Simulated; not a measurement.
# GdPd3 (AuCu3 type): bands and what follows from them, part 2 of 2

What do the bands of GdPd3 (AuCu3 type) imply? The runs give the Fermi surface and transport coefficients.

DFT PBE+U (U_eff = 6 eV on Gd 4f), scalar-relativistic, plane waves, PAW. The steps go on from the part before.

## Step 3: States of the whole zone by energy, transport at constant relaxation time

The input, input.yaml:

```yaml
crystal:
  lattice:
    - [4.0799977573, 0.0, 0.0]
    - [0.0, 4.0799977573, 0.0]
    - [0.0, 0.0, 4.0799977573]
  atoms:
    - { symbol: Gd, position: [0.0, 0.0, 0.0], spin: 7.71 }
    - { symbol: Pd, position: [0.0, 0.5, 0.5] }
    - { symbol: Pd, position: [0.5, 0.5, 0.0] }
    - { symbol: Pd, position: [0.5, 0.0, 0.5] }
basis:
  ecutwfc: 420
  ecutrho_ratio: 4
kpoints:
  mp_grid: { grid: [8, 8, 8] }
hamiltonian:
  xc: pbe
  hubbard: { sites: [{ species: Gd, l: f, u_eff: 6.0 }] }
scf:
  occupations: { method: gaussian, width: 0.05 }
  lower_state_search: "off"
output:
  forces: true
  stress: true
  eigenvalues: true
  populations: true
  hubbard: { sites: [{ species: Gd, l: f }] }
  states_by_energy: { minimum_broadening: 0.05 }
magnetization:
  spin_polarized: true
checkpoint:
  read: start.run
  write: ck
  compress: false
  write_wavefunctions: false
  write_every: 100000
```

It reads its starting density from start.run, saved by an earlier run on this cell.

On the command line:

```console
dft run input.yaml --threads 4 --pin off --max-ram 9216MiB --backend cpu --events-out ev --progress --plain --runs-dir out
```

Standard output:

```text
Warning: RAYON_NUM_THREADS=4 ignored (pool sized by the plan → 4); use --threads N
Gd: projections on atomic orbitals take those of the free atom [Kr 4d10] 4f7 5s2 5p6 5d1 6s2, of charge +0.00 (hamiltonian.pseudopotentials.projection_atoms); the dataset's partial waves leave at most 2.5e-4 of an orbital's norm unspanned inside its sphere
Pd: projections on atomic orbitals take those of the free atom [Ar 3d10] 4s2 4p6 4d10, of charge +0.00 (hamiltonian.pseudopotentials.projection_atoms); the dataset's partial waves leave at most 1.0e-5 of an orbital's norm unspanned inside its sphere
Engine: dft, aarch64-unknown-linux-gnu
Pseudopotentials: kind: paw
Pseudopotential: Gd, paw, valence charge 18, recommended cutoff 420 eV (normal), Gd.paw
Pseudopotential: Pd, paw, valence charge 18, recommended cutoff 420 eV (normal), Pd.paw
Functional definition: PBE
  parameter kappa = 0.804
  parameter beta = 0.06672455060314922
  exchange = pbe_x(kappa = kappa, mu = beta*pi^2/3)
  correlation = pbe_c(beta = beta)
Crystal: 4 atoms, lattice volume = 67.917 Å³
Basis set: ecut = 420 eV, 1357 PW (Γ), exchange–correlation on 60×60×60 points (8 copies of the dense FFT grid, shifted against one another)
Bands: 48, of which v1, the nominal top of the filled ones, is band 36 counted from 1 (35 counted from 0)
Symmetry: 48 space group operations
Space group: Pm-3m (ITA 221), of the structure as read, at distance tolerance 4.1e-5 Å
Magnetic group: BNS 221.92 (UNI 1594), of the structure as read, at distance tolerance 4.1e-5 Å
k-points: 35 of 512
Non-local potential: Gd, projectors of the file, l = 0: 3, l = 1: 2, l = 2: 2, l = 3: 3
Non-local potential: Pd, projectors of the file, l = 0: 2, l = 1: 2, l = 2: 2, l = 3: 1
PAW form: soft (Blöchl's): semilocal exchange-correlation on the pseudo side does not see the compensation charge
PAW one-centre angular grid: Gd, 590 points (default); XC on 64 Gauss nodes
PAW one-centre angular grid: Pd, 590 points (default); XC on 64 Gauss nodes
Initial density: read from a saved state, or passed on in memory by an earlier SCF of this step, an earlier step, the calling program or the single point that the run made first
Stability of the state it starts from, as read at its close in the collinear treatment: not read negative (Ritz values of 1 − χ₀K, real part plus size of imaginary part, from 0.87 to 0.98, by its mixing steps under the symmetry group of the SCF that read it); its run was given moments
Starting moments: Σ|m| = 7.71 μB on 1 of 4 sites; this step starts from the density that it was given
Initial wavefunctions: pseudopotential atomic-orbital guess
Functional: x = pbe(κ = 0.804, μ = 0.2195149727645171), c = pbe(β = 0.06672455060314922)
iter 1 solved again at ethr=3.78e-9 eV; its pass at ethr=3.10e-3 eV (dr2=2.72e-6 eV) is discarded
SCF iter   1: F=—  HF=-30253.847579 eV  |F-HF|=—  |Δ(HF+E_count)|=         —  Δρ=5.21e-8 (↑5.21e-8 ↓4.73e-8)  dr2=5.24e-12  dr2_m=3.93e-13  M=6.994 μB ∫|m|=7.227 μB  β_m=0.30  ethr=3.78e-9  ⟨swp⟩=4.2  Hψ=24552  notcnv=0
eigensolver tolerance schedule: the retry pair's looser diagonalisation over-reported the residual by 519748.29 of it (diagonalisation noise at 1.73 of the residual, at the tolerance the schedule requests for it); recorded, not acted on — ethr = c·dr2/N_el stays at c = 1.0e-1
preconditioner: auto → Resta (q_TF=auto, 2.755 Å⁻¹)  ε∞=9.7  [insulator: Δε(μ)=0.065 eV  Ē_g=10.371 eV  σ=0.050 eV  W_gap=0.54  n_scr=26 (ndim 8)  ℏωp=30.6 eV  f_vac=0.000  D(μ)=1.19/eV (n_scr^D=6)  ε∞_Penn≈9.7]
spin=Collinear: Resta preconditioning applied to the charge; magnetization (m = ρ↑ − ρ↓) channel mixes plain (no charge-response kernel on spin).
SCF iter   2: F=-30253.847579 eV  HF=-30253.847579 eV  |F-HF|=7.28e-12  |Δ(HF+E_count)|=   2.25e-8  Δρ=3.77e-8 (↑3.77e-8 ↓3.36e-8)  dr2=3.25e-12  dr2_m=1.14e-13  M=6.994 μB ∫|m|=7.227 μB  ethr=1.00e-12  ⟨swp⟩=6.1  Hψ=10259  notcnv=0
SCF 1 converged in 2 iterations: F = -30253.847579 eV  dr2 = 3.25e-12
NSCF: frozen V_eff on 8 k-points
SCF converged after 2 iterations
Magnetization: 6.9939 μB (39.4969 up, 32.5031 down)
Absolute magnetization: 7.2273 μB (∫|ρ↑−ρ↓|, with the PAW one-centre terms)
Spin contamination: 0.0300 ħ² per cell (⟨S²⟩ above its minimum at these occupations)
Per-site moments (μB) at R_I (Å): [(7.009340839374325, 1.1900600585827537), (-0.035803230367169994, 1.1900600585827537), (-0.03580323036716949, 1.1900600585827537), (-0.03580323036716868, 1.1900600585827537)]
Free energy (F): -30253.847579 eV
Harris-Foulkes:  -30253.847579 eV  (|F-HF|=7.28e-12)
Internal energy: -30253.846097 eV  (E = F + TS)
E sigma→0 (E₀):  -30253.846838 eV
Entropy (-TS):   -0.001482 eV (-0.371 meV/atom)
Fermi energy:    18.820780 eV
--- Per-component energies (eV) ---
  E_band       = -379.183911
  E_kinetic    = 1957.692144
  E_local      = -7171.296327  (includes V_loc(G=0)·N_el)
  E_nonlocal   = 936.338755
  E_hartree    = 2953.923955
  E_xc         = -744.722486
  E_vxc        = -894.946074  (∫ρ·V_xc dr)
  E_hubbard    = 0.134545  (on-site DFT+U / exact-exchange correction)
  E_vhub       = -20.853636  (the Hubbard potential's part of the band-sum identity)
  E_paw        = -17700.320369  (= ΣΔE_a)
  E_vpaw       = -1093.967309  (= ΣTr[D̂ρ^β])
  E_aug_tail   = 0.000554  (compensation charges beyond the density's cutoff)
  E_ewald      = -10485.596868
  E_smearing   = -0.001482  (= −TS)
  E_closure    = 0.000000  (closes the sum)
  Σ components = -30253.847579   (vs F -30253.847579, Δ=0.00e0)
--- Forces (eV/Å), atoms counted from 1 ---
  atom   1  Gd    -0.00000000     0.00000000     0.00000000
  atom   2  Pd     0.00000000     0.00000000     0.00000000
  atom   3  Pd     0.00000000     0.00000000     0.00000000
  atom   4  Pd     0.00000000    -0.00000000     0.00000000
  max |Σ_I F_I| component: 1.85e-28 eV/Å
--- Stress (GPa, compression-positive) ---
        7.577179       0.000000       0.000000
        0.000000       7.577179       0.000000
        0.000000       0.000000       7.577179
  P = ⅓ Tr σ = 7.5772 GPa (75.772 kbar)
--- Band table (eV; the first three rows and the last of 70) ---
  k-point 0 ↑: bands = ["-65.0092", "-64.9805", "-64.9805", "-30.8376", "-30.8376", "-30.8376", "-30.7772", "-30.7772", "-30.7772", "-30.5990", "-30.5990", "-30.5990", "-25.5073", "-2.9271", "-2.9271", "-2.9271", "11.8192", "11.8192", "11.8192", "11.8374", "11.8374", "11.8374", "11.8394", "12.5778", "13.9716", "13.9716", "14.4304", "14.4981", "14.4981", "14.4981", "16.5718", "16.5718", "16.5718", "17.8845", "17.8845", "18.3964", "18.8600", "18.8600", "18.8600", "22.4536", "22.4536", "22.7535", "22.7535", "22.7535", "24.9280", "24.9280", "24.9280", "29.7760"]
  k-point 1 ↑: bands = ["-65.0082", "-64.9814", "-64.9805", "-30.8345", "-30.8345", "-30.8339", "-30.7781", "-30.7781", "-30.7773", "-30.6038", "-30.6011", "-30.6011", "-25.5054", "-2.9540", "-2.9298", "-2.9298", "11.8110", "11.8173", "11.8173", "11.8237", "11.8336", "11.8378", "11.8378", "12.7800", "14.1029", "14.1080", "14.5258", "14.5694", "14.6130", "14.6130", "16.4900", "16.6417", "16.6417", "17.7938", "17.9010", "18.2986", "18.5638", "18.5638", "18.8603", "21.3019", "22.3377", "22.5189", "22.5189", "23.3062", "24.8795", "25.2058", "25.2058", "28.8932"]
  k-point 2 ↑: bands = ["-65.0055", "-64.9841", "-64.9807", "-30.8262", "-30.8262", "-30.8243", "-30.7811", "-30.7811", "-30.7777", "-30.6162", "-30.6062", "-30.6062", "-25.5008", "-3.0181", "-2.9366", "-2.9366", "11.7929", "11.7949", "11.8126", "11.8126", "11.8200", "11.8385", "11.8385", "13.3452", "14.4422", "14.4611", "14.7710", "14.7915", "14.9475", "14.9475", "16.2623", "16.8178", "16.8178", "17.5547", "17.8841", "17.8841", "17.9023", "18.0533", "18.8610", "19.7385", "21.8738", "21.8738", "22.0457", "23.4299", "24.7693", "26.0824", "26.0824", "27.8806"]
  k-point 34 ↓: bands = ["-65.0196", "-65.0196", "-65.0196", "-30.8949", "-30.8949", "-30.8949", "-30.8061", "-30.7483", "-30.7483", "-30.7483", "-30.5947", "-30.5947", "-22.4096", "-0.8304", "-0.8304", "-0.8304", "14.2676", "14.2676", "14.2676", "14.6790", "16.0539", "16.0539", "16.0539", "16.7291", "16.7291", "16.7291", "16.9022", "16.9022", "18.5036", "18.5036", "18.5036", "19.6266", "21.3805", "21.3805", "21.3805", "21.7673", "21.7673", "21.7673", "23.0406", "23.0406", "23.0406", "23.1062", "23.1062", "23.1062", "23.1824", "25.5699", "25.5699", "29.5359"]
Occupation matrices written to <dir>
--- Löwdin populations: 4 sites ---
  site symbol       q [e]    m [muB]
     0     Gd     19.0951     7.0942
     1     Pd     17.3661    -0.0289
     2     Pd     17.3661    -0.0289
     3     Pd     17.3661    -0.0289
  spilling = 0.011202 (of n_electrons = 72.000000)
--- Occupation matrices: 1 shell (run DFT+U table (all-electron-ortho-atomic); ε = 3.09e-5) ---
  Gd0 f_4F: site group Oh (m-3m)
  Gd0 f_4F up     Tr n = 6.9979  λ = 1.000 1.000 1.000 1.000 1.000 1.000 1.000  [3× z(x2-y2) 0.33 (T2u 1.00) T2u(1.00) | 3× z3 0.33 (T1u 1.00) T1u(1.00) | xyz 1.00 (A2u 1.00) A2u(1.00)]
  Gd0 f_4F dn     Tr n = 0.0430  λ = 0.005 0.005 0.005 0.006 0.008 0.008 0.008  [3× z3 0.33 (T1u 1.00) T1u(1.00) | xyz 1.00 (A2u 1.00) A2u(1.00) | 3× z(x2-y2) 0.33 (T2u 1.00) T2u(1.00)]
  Tr n, λ and their labels are of the run-group-symmetrised matrices; stabiliser: 48 of 96 elements of G0×{1,Θ} (closed), max defect 3.9e-15 at τ = 6.6e-6
```

Wall time 4.2 min (4 threads of Arm Neoverse V1, shared host); peak memory 1.2 GiB.

In short: volume 16.979 Å³/atom, pressure 7.58 GPa, a metal on this mesh, spin moments in the atoms' spheres Gd 7.01 μB.

A script then sums the file of states by energy over Fermi windows, for rigid-band transport at a constant relaxation time τ. Negative carriers are holes, and the chemical potential counts from the run's Fermi level:

| T (K) | electrons added (10¹⁹ cm⁻³) | chemical potential (eV) | σ/τ xx (10²⁰/Ω m s) | Seebeck xx (μV/K) | Lorenz xx (10⁻⁸ V²/K²) |
| --- | --- | --- | --- | --- | --- |
| 600 | 0 | 0.063 | 4.42 | 3 | 2.49 |
| 600 | 1 | 0.064 | 4.42 | 3 | 2.49 |
| 600 | -1 | 0.063 | 4.42 | 3 | 2.49 |
| 600 | 10 | 0.068 | 4.41 | 3 | 2.49 |
| 600 | -10 | 0.059 | 4.42 | 3 | 2.49 |
| 600 | 100 | 0.112 | 4.38 | 2 | 2.47 |
| 600 | -100 | 0.024 | 4.46 | 4 | 2.49 |
| 900 | 0 | 0.085 | 4.42 | 5 | 2.47 |
| 900 | 1 | 0.086 | 4.42 | 5 | 2.47 |
| 900 | -1 | 0.085 | 4.42 | 5 | 2.47 |
| 900 | 10 | 0.090 | 4.42 | 5 | 2.47 |
| 900 | -10 | 0.081 | 4.43 | 5 | 2.47 |
| 900 | 100 | 0.132 | 4.39 | 4 | 2.46 |
| 900 | -100 | 0.046 | 4.46 | 5 | 2.48 |

## Step 4: Outcome

This closing draws on all 2 parts.

```
                               quantity                                            value
       Fermi-surface area, spins summed                                        18.29 Å⁻²
resistivity × mean free path, xx and zz                          1.67, 1.67 × 10⁻¹⁵ Ω m²
                  largest S²σ/τ along x  at 900 K with 100 × 10¹⁹ cm⁻³ holes, S = 5 μV/K
```

Among the cases computed, S²σ/τ along x is largest at 900 K for hole doping of 100 × 10¹⁹ cm⁻³. That is the edge of the range tried, not a located peak. The bands are those of the fully ordered magnet at every temperature, also above its ordering point. With a Hubbard U or exact exchange the result depends on the state in which the open shell ends, and a lower one can't be excluded. Spin–orbit coupling is left out, though the cell holds Gd; it splits the 4f levels.
